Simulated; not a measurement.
# SiH4O3 (SMILES O[SiH](O)O), step by step, part 2 of 2

## 6. Overview of the runs

```csv
run,level,broken bond,fragment atoms,partner,energy (Eh),wall time
1,"PBE0/def2-SVP (paw set gaussian, start density atoms)",–,–,base,-517.074271,19 s
2,"UPBE0/def2-SVP (paw set gaussian, start density atoms)",–,–,cation,-516.689284,48 s
3,"UPBE0/def2-SVP (paw set gaussian, start density atoms)",–,–,anion,-517.002088,75 s
4,"UPBE0/def2-SVP (paw set gaussian, start density atoms)","(7, 3)","(1, 2, 3, 4, 5, 6, 8)",fragment,-516.380959,83 s
5,"UPBE0/def2-SVP (paw set gaussian, start density atoms)","(3, 2)","(3, 7)",fragment,-75.587689,0.97 s
6,"UPBE0/def2-SVP (paw set gaussian, start density atoms)","(3, 2)","(1, 2, 4, 5, 6, 8)",fragment,-441.276233,19 s
7,"UPBE0/def2-SVP (paw set gaussian, start density atoms)","(6, 2)","(1, 2, 3, 4, 5, 7, 8)",fragment,-516.418228,72 s
8,"PBE/def2-SVP (paw set gaussian, start density atoms)",–,–,base,-517.041217,1.3 s
9,"UPBE/def2-SVP (paw set gaussian, start density atoms)",–,–,cation,-516.668747,3 s
10,"UPBE/def2-SVP (paw set gaussian, start density atoms)",–,–,anion,-516.975153,2.5 s
11,"UPBE/def2-SVP (paw set gaussian, start density atoms)","(7, 3)",(7),fragment,-0.498629,0.08 s
12,"UPBE/def2-SVP (paw set gaussian, start density atoms)","(7, 3)","(1, 2, 3, 4, 5, 6, 8)",fragment,-516.350353,6 s
13,"UPBE/def2-SVP (paw set gaussian, start density atoms)","(3, 2)","(3, 7)",fragment,-75.581372,0.28 s
14,"UPBE/def2-SVP (paw set gaussian, start density atoms)","(3, 2)","(1, 2, 4, 5, 6, 8)",fragment,-441.247971,1.5 s
15,"UPBE/def2-SVP (paw set gaussian, start density atoms)","(6, 2)",(6),fragment,-0.498629,0.08 s
16,"UPBE/def2-SVP (paw set gaussian, start density atoms)","(6, 2)","(1, 2, 3, 4, 5, 7, 8)",fragment,-516.391105,2.4 s
17,"B3LYP/def2-SVP (paw set gaussian, start density atoms)",–,–,base,-517.454833,1.9 s
18,"UB3LYP/def2-SVP (paw set gaussian, start density atoms)",–,–,cation,-517.068661,3.9 s
19,"UB3LYP/def2-SVP (paw set gaussian, start density atoms)",–,–,anion,-517.381935,3.9 s
20,"UB3LYP/def2-SVP (paw set gaussian, start density atoms)","(7, 3)",(7),fragment,-0.501259,0.08 s
21,"UB3LYP/def2-SVP (paw set gaussian, start density atoms)","(7, 3)","(1, 2, 3, 4, 5, 6, 8)",fragment,-516.760368,7.8 s
22,"UB3LYP/def2-SVP (paw set gaussian, start density atoms)","(3, 2)","(3, 7)",fragment,-75.667413,0.24 s
23,"UB3LYP/def2-SVP (paw set gaussian, start density atoms)","(3, 2)","(1, 2, 4, 5, 6, 8)",fragment,-441.578280,2.1 s
24,"UB3LYP/def2-SVP (paw set gaussian, start density atoms)","(6, 2)",(6),fragment,-0.501259,0.08 s
25,"UB3LYP/def2-SVP (paw set gaussian, start density atoms)","(6, 2)","(1, 2, 3, 4, 5, 7, 8)",fragment,-516.794078,3 s
26,"HF/def2-SVP (paw set gaussian, start density atoms)",–,–,base,-515.724453,0.56 s
27,"UHF/def2-SVP (paw set gaussian, start density atoms)",–,–,cation,-515.355216,1 s
28,"UHF/def2-SVP (paw set gaussian, start density atoms)",–,–,anion,-515.617010,0.99 s
29,"UHF/def2-SVP (paw set gaussian, start density atoms)","(7, 3)",(7),fragment,-0.499278,0.04 s
30,"UHF/def2-SVP (paw set gaussian, start density atoms)","(7, 3)","(1, 2, 3, 4, 5, 6, 8)",fragment,-515.078874,3 s
31,"UHF/def2-SVP (paw set gaussian, start density atoms)","(3, 2)","(3, 7)",fragment,-75.324888,0.06 s
32,"UHF/def2-SVP (paw set gaussian, start density atoms)","(3, 2)","(1, 2, 4, 5, 6, 8)",fragment,-440.231262,0.44 s
33,"UHF/def2-SVP (paw set gaussian, start density atoms)","(6, 2)",(6),fragment,-0.499278,0.04 s
34,"UHF/def2-SVP (paw set gaussian, start density atoms)","(6, 2)","(1, 2, 3, 4, 5, 7, 8)",fragment,-515.089688,0.81 s
35,"MP2/def2-SVP (paw set gaussian, start density atoms)",–,–,base,-516.380651,0.71 s
36,"UMP2/def2-SVP (paw set gaussian, start density atoms)",–,–,cation,-515.996328,1.1 s
37,"UMP2/def2-SVP (paw set gaussian, start density atoms)",–,–,anion,-516.293099,1.1 s
38,"UHF/def2-SVP (paw set gaussian, start density atoms)","(7, 3)",(7),fragment,-0.499278,0.04 s
39,"UMP2/def2-SVP (paw set gaussian, start density atoms)","(7, 3)","(1, 2, 3, 4, 5, 6, 8)",fragment,-515.682426,2.8 s
40,"UMP2/def2-SVP (paw set gaussian, start density atoms)","(3, 2)","(3, 7)",fragment,-75.473604,0.08 s
41,"UMP2/def2-SVP (paw set gaussian, start density atoms)","(3, 2)","(1, 2, 4, 5, 6, 8)",fragment,-440.687242,0.48 s
42,"UHF/def2-SVP (paw set gaussian, start density atoms)","(6, 2)",(6),fragment,-0.499278,0.04 s
43,"UMP2/def2-SVP (paw set gaussian, start density atoms)","(6, 2)","(1, 2, 3, 4, 5, 7, 8)",fragment,-515.725795,0.89 s
44,"wB97M-V/def2-SVP (paw set gaussian, start density atoms)",–,–,base,-517.347828,8.1 s
45,"U-wB97M-V/def2-SVP (paw set gaussian, start density atoms)",–,–,cation,-516.956413,17 s
46,"U-wB97M-V/def2-SVP (paw set gaussian, start density atoms)",–,–,anion,-517.265801,16 s
47,"U-wB97M-V/def2-SVP (paw set gaussian, start density atoms)","(7, 3)",(7),fragment,-0.491712,0.2 s
48,"U-wB97M-V/def2-SVP (paw set gaussian, start density atoms)","(7, 3)","(1, 2, 3, 4, 5, 6, 8)",fragment,-516.655629,33 s
49,"U-wB97M-V/def2-SVP (paw set gaussian, start density atoms)","(3, 2)","(3, 7)",fragment,-75.638766,0.74 s
50,"U-wB97M-V/def2-SVP (paw set gaussian, start density atoms)","(3, 2)","(1, 2, 4, 5, 6, 8)",fragment,-441.485834,9.6 s
51,"U-wB97M-V/def2-SVP (paw set gaussian, start density atoms)","(6, 2)",(6),fragment,-0.491712,0.2 s
52,"U-wB97M-V/def2-SVP (paw set gaussian, start density atoms)","(6, 2)","(1, 2, 3, 4, 5, 7, 8)",fragment,-516.689539,14 s
53,"CCSD(T)/def2-SVP (paw set gaussian, start density atoms)",–,–,base,-516.417525,4.8 s
54,"UCCSD(T)/def2-SVP (paw set gaussian, start density atoms)",–,–,cation,-516.029068,19 s
55,"UCCSD(T)/def2-SVP (paw set gaussian, start density atoms)",–,–,anion,-516.331758,20 s
56,"UHF/def2-SVP (paw set gaussian, start density atoms)","(7, 3)",(7),fragment,-0.499278,0.04 s
57,"UCCSD(T)/def2-SVP (paw set gaussian, start density atoms)","(7, 3)","(1, 2, 3, 4, 5, 6, 8)",fragment,-515.725432,22 s
58,"UCCSD(T)/def2-SVP (paw set gaussian, start density atoms)","(3, 2)","(3, 7)",fragment,-75.490188,0.28 s
59,"UCCSD(T)/def2-SVP (paw set gaussian, start density atoms)","(3, 2)","(1, 2, 4, 5, 6, 8)",fragment,-440.718243,4.2 s
61,"UCCSD(T)/def2-SVP (paw set gaussian, start density atoms)","(6, 2)","(1, 2, 3, 4, 5, 7, 8)",fragment,-515.758154,14 s
62,"r2SCAN/def2-SVP (paw set gaussian, start density atoms)",–,–,base,-517.300291,3.6 s
63,"U-r2SCAN/def2-SVP (paw set gaussian, start density atoms)",–,–,cation,-516.922364,7.2 s
64,"U-r2SCAN/def2-SVP (paw set gaussian, start density atoms)",–,–,anion,-517.229305,6.3 s
65,"U-r2SCAN/def2-SVP (paw set gaussian, start density atoms)","(7, 3)",(7),fragment,-0.499209,0.32 s
66,"U-r2SCAN/def2-SVP (paw set gaussian, start density atoms)","(7, 3)","(1, 2, 3, 4, 5, 6, 8)",fragment,-516.608611,18 s
67,"U-r2SCAN/def2-SVP (paw set gaussian, start density atoms)","(3, 2)","(3, 7)",fragment,-75.629763,0.66 s
68,"U-r2SCAN/def2-SVP (paw set gaussian, start density atoms)","(3, 2)","(1, 2, 4, 5, 6, 8)",fragment,-441.460503,4.2 s
69,"U-r2SCAN/def2-SVP (paw set gaussian, start density atoms)","(6, 2)",(6),fragment,-0.499209,0.32 s
70,"U-r2SCAN/def2-SVP (paw set gaussian, start density atoms)","(6, 2)","(1, 2, 3, 4, 5, 7, 8)",fragment,-516.645739,5.7 s
71,"PBE0-D4/def2-SVP (paw set gaussian, start density atoms)",–,–,base,-517.078254,1.9 s
72,"UPBE0-D4/def2-SVP (paw set gaussian, start density atoms)",–,–,cation,-516.692833,3.9 s
73,"UPBE0-D4/def2-SVP (paw set gaussian, start density atoms)",–,–,anion,-517.006725,3.9 s
74,"UPBE0-D4/def2-SVP (paw set gaussian, start density atoms)","(7, 3)",(7),fragment,-0.500291,0.08 s
75,"UPBE0-D4/def2-SVP (paw set gaussian, start density atoms)","(7, 3)","(1, 2, 3, 4, 5, 6, 8)",fragment,-516.384491,7.8 s
76,"UPBE0-D4/def2-SVP (paw set gaussian, start density atoms)","(3, 2)","(3, 7)",fragment,-75.587748,0.22 s
77,"UPBE0-D4/def2-SVP (paw set gaussian, start density atoms)","(3, 2)","(1, 2, 4, 5, 6, 8)",fragment,-441.278786,2.1 s
78,"UPBE0-D4/def2-SVP (paw set gaussian, start density atoms)","(6, 2)",(6),fragment,-0.500291,0.08 s
79,"UPBE0-D4/def2-SVP (paw set gaussian, start density atoms)","(6, 2)","(1, 2, 3, 4, 5, 7, 8)",fragment,-516.421844,3.3 s
80,"SVWN5/def2-SVP (paw set gaussian, start density atoms)",–,–,base,-514.657358,0.83 s
81,"USVWN5/def2-SVP (paw set gaussian, start density atoms)",–,–,cation,-514.284604,1.4 s
82,"USVWN5/def2-SVP (paw set gaussian, start density atoms)",–,–,anion,-514.587667,1.4 s
83,"USVWN5/def2-SVP (paw set gaussian, start density atoms)","(7, 3)",(7),fragment,-0.477468,0.06 s
84,"USVWN5/def2-SVP (paw set gaussian, start density atoms)","(7, 3)","(1, 2, 3, 4, 5, 6, 8)",fragment,-513.961266,3.3 s
85,"USVWN5/def2-SVP (paw set gaussian, start density atoms)","(3, 2)","(3, 7)",fragment,-75.097341,0.18 s
86,"USVWN5/def2-SVP (paw set gaussian, start density atoms)","(3, 2)","(1, 2, 4, 5, 6, 8)",fragment,-439.314691,0.8 s
87,"USVWN5/def2-SVP (paw set gaussian, start density atoms)","(6, 2)",(6),fragment,-0.477468,0.06 s
88,"USVWN5/def2-SVP (paw set gaussian, start density atoms)","(6, 2)","(1, 2, 3, 4, 5, 7, 8)",fragment,-514.013160,1.1 s
89,"B2PLYP/def2-SVP (paw set gaussian, start density atoms)",–,–,base,-517.116242,3.3 s
90,"UB2PLYP/def2-SVP (paw set gaussian, start density atoms)",–,–,cation,-516.730801,5.4 s
91,"UB2PLYP/def2-SVP (paw set gaussian, start density atoms)",–,–,anion,-517.035463,4.5 s
92,"UB2PLYP/def2-SVP (paw set gaussian, start density atoms)","(7, 3)",(7),fragment,-0.497926,0.08 s
93,"UB2PLYP/def2-SVP (paw set gaussian, start density atoms)","(7, 3)","(1, 2, 3, 4, 5, 6, 8)",fragment,-516.423407,8.4 s
94,"UB2PLYP/def2-SVP (paw set gaussian, start density atoms)","(3, 2)","(3, 7)",fragment,-75.602815,0.28 s
95,"UB2PLYP/def2-SVP (paw set gaussian, start density atoms)","(3, 2)","(1, 2, 4, 5, 6, 8)",fragment,-441.300755,2.4 s
96,"UB2PLYP/def2-SVP (paw set gaussian, start density atoms)","(6, 2)",(6),fragment,-0.497926,0.08 s
97,"UB2PLYP/def2-SVP (paw set gaussian, start density atoms)","(6, 2)","(1, 2, 3, 4, 5, 7, 8)",fragment,-516.458632,3.9 s
98,"RPA@PBE/def2-SVP (paw set gaussian, start density atoms)",–,–,base,-516.682174,2.6 s
99,"RPA@PBE/def2-SVP (paw set gaussian, start density atoms)",–,–,cation,-516.291130,6.3 s
100,"RPA@PBE/def2-SVP (paw set gaussian, start density atoms)",–,–,anion,-516.605017,3.6 s
101,"RPA@PBE/def2-SVP (paw set gaussian, start density atoms)","(7, 3)",(7),fragment,-0.512310,0.08 s
102,"RPA@PBE/def2-SVP (paw set gaussian, start density atoms)","(7, 3)","(1, 2, 3, 4, 5, 6, 8)",fragment,-515.982266,11 s
103,"RPA@PBE/def2-SVP (paw set gaussian, start density atoms)","(3, 2)","(3, 7)",fragment,-75.572080,0.38 s
104,"RPA@PBE/def2-SVP (paw set gaussian, start density atoms)","(3, 2)","(1, 2, 4, 5, 6, 8)",fragment,-440.914522,2.5 s
105,"RPA@PBE/def2-SVP (paw set gaussian, start density atoms)","(6, 2)",(6),fragment,-0.512310,0.08 s
106,"RPA@PBE/def2-SVP (paw set gaussian, start density atoms)","(6, 2)","(1, 2, 3, 4, 5, 7, 8)",fragment,-516.010903,5.1 s
```

## 7. Summary of results

What follows sums up all 2 parts.

```
                                                                                                                                         quantity          value
                                                                                                                    SiH3O3, run 106: total energy  -516.01090 Eh
                                                                                                SiH3O3, run 106: RPA correlation energy (valence)     -964.6 mEh
                                                                                               SiH3O3, run 106: ⟨S²⟩ of the reference determinant          0.751
                        adiabatic electron affinity (to the doublet anion, shapes relaxed at PBE0/def2-SVP, no zero-point term), wB97M-V/def2-SVP      -2.232 eV
     dissociation energy of the H6–Si2 bond into doublet H and doublet SiH3O3 (shapes relaxed at PBE0/def2-SVP, no zero-point term), PBE/def2-SVP       4.122 eV
 dissociation energy of the H6–Si2 bond into doublet H and doublet SiH3O3 (shapes relaxed at PBE0/def2-SVP, no zero-point term), wB97M-V/def2-SVP       4.533 eV
  dissociation energy of the H6–Si2 bond into doublet H and doublet SiH3O3 (shapes relaxed at PBE0/def2-SVP, no zero-point term), r2SCAN/def2-SVP       4.227 eV
 dissociation energy of the O3–Si2 bond into doublet OH and doublet SiH3O2 (shapes relaxed at PBE0/def2-SVP, no zero-point term), B2PLYP/def2-SVP       5.787 eV
dissociation energy of the O3–Si2 bond into doublet OH and doublet SiH3O2 (shapes relaxed at PBE0/def2-SVP, no zero-point term), RPA@PBE/def2-SVP       5.322 eV
                            adiabatic ionisation energy (to the doublet cation, shapes relaxed at PBE0/def2-SVP, no zero-point term), HF/def2-SVP      10.047 eV
                        adiabatic ionisation energy (to the doublet cation, shapes relaxed at PBE0/def2-SVP, no zero-point term), B2PLYP/def2-SVP      10.488 eV
```

What this shows: At wB97M-V/def2-SVP: the adiabatic electron affinity (to the doublet anion, shapes relaxed at PBE0/def2-SVP, no zero-point term) is −2.23 eV (−215 kJ/mol). A negative value puts this state of the anion above the relaxed parent: the electron is not bound at this level, and such a value depends on the basis. At PBE/def2-SVP: the dissociation energy of the H6–Si2 bond into doublet H and doublet SiH3O3 (shapes relaxed at PBE0/def2-SVP, no zero-point term) is 4.12 eV (95 kcal/mol). At wB97M-V/def2-SVP: the dissociation energy of the H6–Si2 bond into doublet H and doublet SiH3O3 (shapes relaxed at PBE0/def2-SVP, no zero-point term) is 4.53 eV (437 kJ/mol). At r2SCAN/def2-SVP: the dissociation energy of the H6–Si2 bond into doublet H and doublet SiH3O3 (shapes relaxed at PBE0/def2-SVP, no zero-point term) is 4.23 eV (408 kJ/mol). At B2PLYP/def2-SVP: the dissociation energy of the O3–Si2 bond into doublet OH and doublet SiH3O2 (shapes relaxed at PBE0/def2-SVP, no zero-point term) is 5.79 eV (133 kcal/mol). Below the UHF energy at the same shape and in the same basis (def2-SVP): UMP2 -636.1 mEh; UCCSD(T) -668.5 mEh. Totals of different functionals can't be ranked against each other. All runs together took 12 min, the longest 83 s.

Hardware for the timed runs behind this: one thread of Arm Neoverse V1. The hosts were shared with other jobs. The program was a development build.
